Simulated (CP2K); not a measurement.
**CH3F2OSi (SMILES FC(F)O[SiH2]) at GFN2-xTB**

What is the energy difference between two shapes of CH3F2OSi at GFN2-xTB? 

The results are computed with CP2K 2026.2.

4 further runs of the same task are left out: 4 set aside as unsound or not needed.

### Step 1. The structure to begin with

The species is CH3F2OSi (8 atoms), meant as a doublet with charge 0. As SMILES, `FC(F)O[SiH2]`. The coordinates come from a GFN2-xTB relaxation. This is one conformer, not always the lowest.

Bond lengths: F1–C2 1.360 Å, C2–F3 1.360 Å, C2–O4 1.318 Å, O4–Si5 1.671 Å, C2–H6 1.102 Å, Si5–H7 1.453 Å, Si5–H8 1.452 Å. Angles: F1–C2–F3 104.3°, F1–C2–O4 112.2°, F3–C2–O4 112.2°, C2–O4–Si5 124.6°, F1–C2–H6 107.8°, F3–C2–H6 107.8°, O4–C2–H6 112.1°, O4–Si5–H7 109.3°, O4–Si5–H8 109.4°, H7–Si5–H8 117.0°.

### Step 2. The energy at GFN2-xTB

molecule.pdb

```
HETATM    1 F    MOL A   1      -0.742  -0.028   1.508  1.00  0.00           F
HETATM    2 C    MOL A   1       0.496  -0.075   0.948  1.00  0.00           C
HETATM    3 F    MOL A   1       0.843   1.230   0.790  1.00  0.00           F
HETATM    4 O    MOL A   1       0.501  -0.734  -0.193  1.00  0.00           O
HETATM    5 Si   MOL A   1      -0.428  -0.335  -1.523  1.00  0.00          SI
HETATM    6 H    MOL A   1       1.184  -0.519   1.686  1.00  0.00           H
HETATM    7 H    MOL A   1      -1.833  -0.507  -1.196  1.00  0.00           H
HETATM    8 H    MOL A   1      -0.021   0.966  -2.022  1.00  0.00           H
END
```

qs.inp

```
&GLOBAL
    PROJECT qs
    RUN_TYPE ENERGY
    PRINT_LEVEL MEDIUM
&END GLOBAL

&FORCE_EVAL
    METHOD QUICKSTEP
    &DFT
        CHARGE 0
        MULTIPLICITY 2
        UKS T
        &QS
            METHOD XTB
            EPS_DEFAULT 1.0E-10
            &XTB
                GFN_TYPE TBLITE
                &TBLITE
                    METHOD GFN2
                &END TBLITE
                CHECK_ATOMIC_CHARGES F
            &END XTB
        &END QS
        &POISSON
            PERIODIC NONE
            POISSON_SOLVER ANALYTIC
        &END POISSON
        &SCF
            SCF_GUESS ATOMIC
            EPS_SCF 1.0E-07
            MAX_SCF 150
            ADDED_MOS 4
            &DIAGONALIZATION
                ALGORITHM STANDARD
            &END DIAGONALIZATION
            &MIXING
                METHOD DIRECT_P_MIXING
                ALPHA 0.4
            &END MIXING
        &END SCF
        &PRINT
            &MOMENTS
                PERIODIC F
                REFERENCE COM
                MAX_MOMENT 1
            &END MOMENTS
            &MO ON
                ENERGIES T
                OCCUPATION_NUMBERS T
                NDIGITS 6
                &EACH
                    QS_SCF 0
                &END EACH
                ADD_LAST NUMERIC
            &END MO
            &HIRSHFELD OFF
            &END HIRSHFELD
        &END PRINT
    &END DFT
    &SUBSYS
        &CELL
            ABC [angstrom] 11 10 11.7
            PERIODIC NONE
        &END CELL
        &TOPOLOGY
            COORD_FILE_NAME molecule.pdb
            COORD_FILE_FORMAT PDB
            CONN_FILE_FORMAT OFF
            &CENTER_COORDINATES
            &END CENTER_COORDINATES
        &END TOPOLOGY
    &END SUBSYS
&END FORCE_EVAL
```

Run with:

```sh
OMP_NUM_THREADS=1 cp2k.psmp qs.inp > qs.out
```

Standard output:

```text
CP2K| version string:                                       CP2K version 2026.2
[...]
 GLOBAL| Method name                                                        CP2K
[...]
 GLOBAL| Run type                                                         ENERGY
[...]
                             - Atoms:                                          8
[...]
                             - Spherical basis functions:                     28
[...]
 Number of electrons:                                                         16
[...]
  *** SCF run converged in    15 steps ***
[...]
  Fermi energy:                                                -0.30563586285274
[...]
 TB_DIPOLE| Moment [Debye]         -0.35517549      -1.03821425      -2.57699592
 TB_DIPOLE| Derivative [a.u.]       0.00000000       0.00000000       0.00000000
[...]
 ENERGY| Total FORCE_EVAL ( QS ) energy [hartree]            -18.942172628498824
[...]
```

It took 0.46 s on 1 thread of Arm Neoverse N1, shared host; peak memory 0.14 GiB.

### Step 3. The distorted shape

molecule.pdb

```
HETATM    1 F    MOL A   1      -0.726  -0.062   1.491  1.00  0.00           F
HETATM    2 C    MOL A   1       0.508  -0.077   0.929  1.00  0.00           C
HETATM    3 F    MOL A   1       0.854   1.212   0.798  1.00  0.00           F
HETATM    4 O    MOL A   1       0.519  -0.725  -0.192  1.00  0.00           O
HETATM    5 Si   MOL A   1      -0.427  -0.320  -1.488  1.00  0.00          SI
HETATM    6 H    MOL A   1       1.165  -0.507   1.680  1.00  0.00           H
HETATM    7 H    MOL A   1      -1.810  -0.501  -1.185  1.00  0.00           H
HETATM    8 H    MOL A   1      -0.041   0.966  -2.014  1.00  0.00           H
END
```

job.inp

```
&GLOBAL
 PROJECT job
 RUN_TYPE ENERGY
 PRINT_LEVEL MEDIUM
&END

&FORCE_EVAL
 METHOD QS
 &DFT
  MULTIPLICITY 2
  UKS T
  &QS
   METHOD XTB
   EPS_DEFAULT 1.0E-10
   &XTB
    GFN_TYPE TBLITE
    &TBLITE
     METHOD GFN2
    &END
    CHECK_ATOMIC_CHARGES F
   &END
  &END
  # cluster boundary conditions
  &POISSON
   PERIODIC NONE
   POISSON_SOLVER ANALYTIC
  &END
  &SCF
   SCF_GUESS ATOMIC
   EPS_SCF 1.0E-07
   MAX_SCF 150
   ADDED_MOS 4
   &DIAGONALIZATION
    ALGORITHM STANDARD
   &END
   &MIXING
    METHOD DIRECT_P_MIXING
    ALPHA 0.4
   &END
  &END
  # extra output
  &PRINT
   &MOMENTS
    PERIODIC F
    REFERENCE COM
    MAX_MOMENT 1
   &END
   &MO ON
    ENERGIES T
    OCCUPATION_NUMBERS T
    NDIGITS 6
    &EACH
     QS_SCF 0
    &END
    ADD_LAST NUMERIC
   &END
   &HIRSHFELD OFF
   &END
  &END
 &END
 # atoms, cell and kinds
 &SUBSYS
  # vacuum box
  &CELL
   ABC 11 9.9 11.7
   PERIODIC NONE
  &END
  &TOPOLOGY
   COORD_FILE_NAME molecule.pdb
   COORD_FILE_FORMAT PDB
   CONN_FILE_FORMAT OFF
   &CENTER_COORDINATES
   &END
  &END
 &END
&END
```

Run with:

```sh
OMP_NUM_THREADS=1 cp2k.psmp -i job.inp > job.out 2>&1
```

Standard output:

```text
CP2K| version string:                                       CP2K version 2026.2
[...]
 GLOBAL| Method name                                                        CP2K
[...]
 GLOBAL| Run type                                                         ENERGY
[...]
                             - Atoms:                                          8
[...]
                             - Spherical basis functions:                     28
[...]
 Number of electrons:                                                         16
[...]
  *** SCF run converged in    15 steps ***
[...]
  Fermi energy:                                                -0.30377498280109
[...]
 TB_DIPOLE| Moment [Debye]         -0.38775179      -0.96335204      -2.60005845
 TB_DIPOLE| Derivative [a.u.]       0.00000000       0.00000000       0.00000000
[...]
 ENERGY| Total FORCE_EVAL ( QS ) energy [hartree]            -18.940646931761073
[...]
```

It took 0.46 s on 1 thread of Arm Neoverse N1, shared host; peak memory 0.14 GiB.

### Step 4. Results

At GFN2-xTB:

| quantity | value |
| --- | --- |
| first shape: total energy | -18.94217 Eh |
| first shape: dipole moment (from atomic charges alone) | 2.80 D |
| first shape: HOMO energy (highest over α and β) | -8.66 eV |
| first shape: LUMO energy (lowest over α and β) | -7.97 eV |
| distorted shape: total energy | -18.94065 Eh |
| distorted shape: dipole moment (from atomic charges alone) | 2.80 D |
| distorted shape: HOMO energy (highest over α and β) | -8.62 eV |
| distorted shape: LUMO energy (lowest over α and β) | -7.91 eV |
| energy change with the atoms displaced | 0.042 eV |

With the atoms displaced the energy rises by 0.04 eV (4.0 kJ/mol). The dipole (first shape) comes from point charges on the atoms alone, without atomic dipoles, so it is partial. The dipole (distorted shape) comes from point charges on the atoms alone, without atomic dipoles, so it is partial.
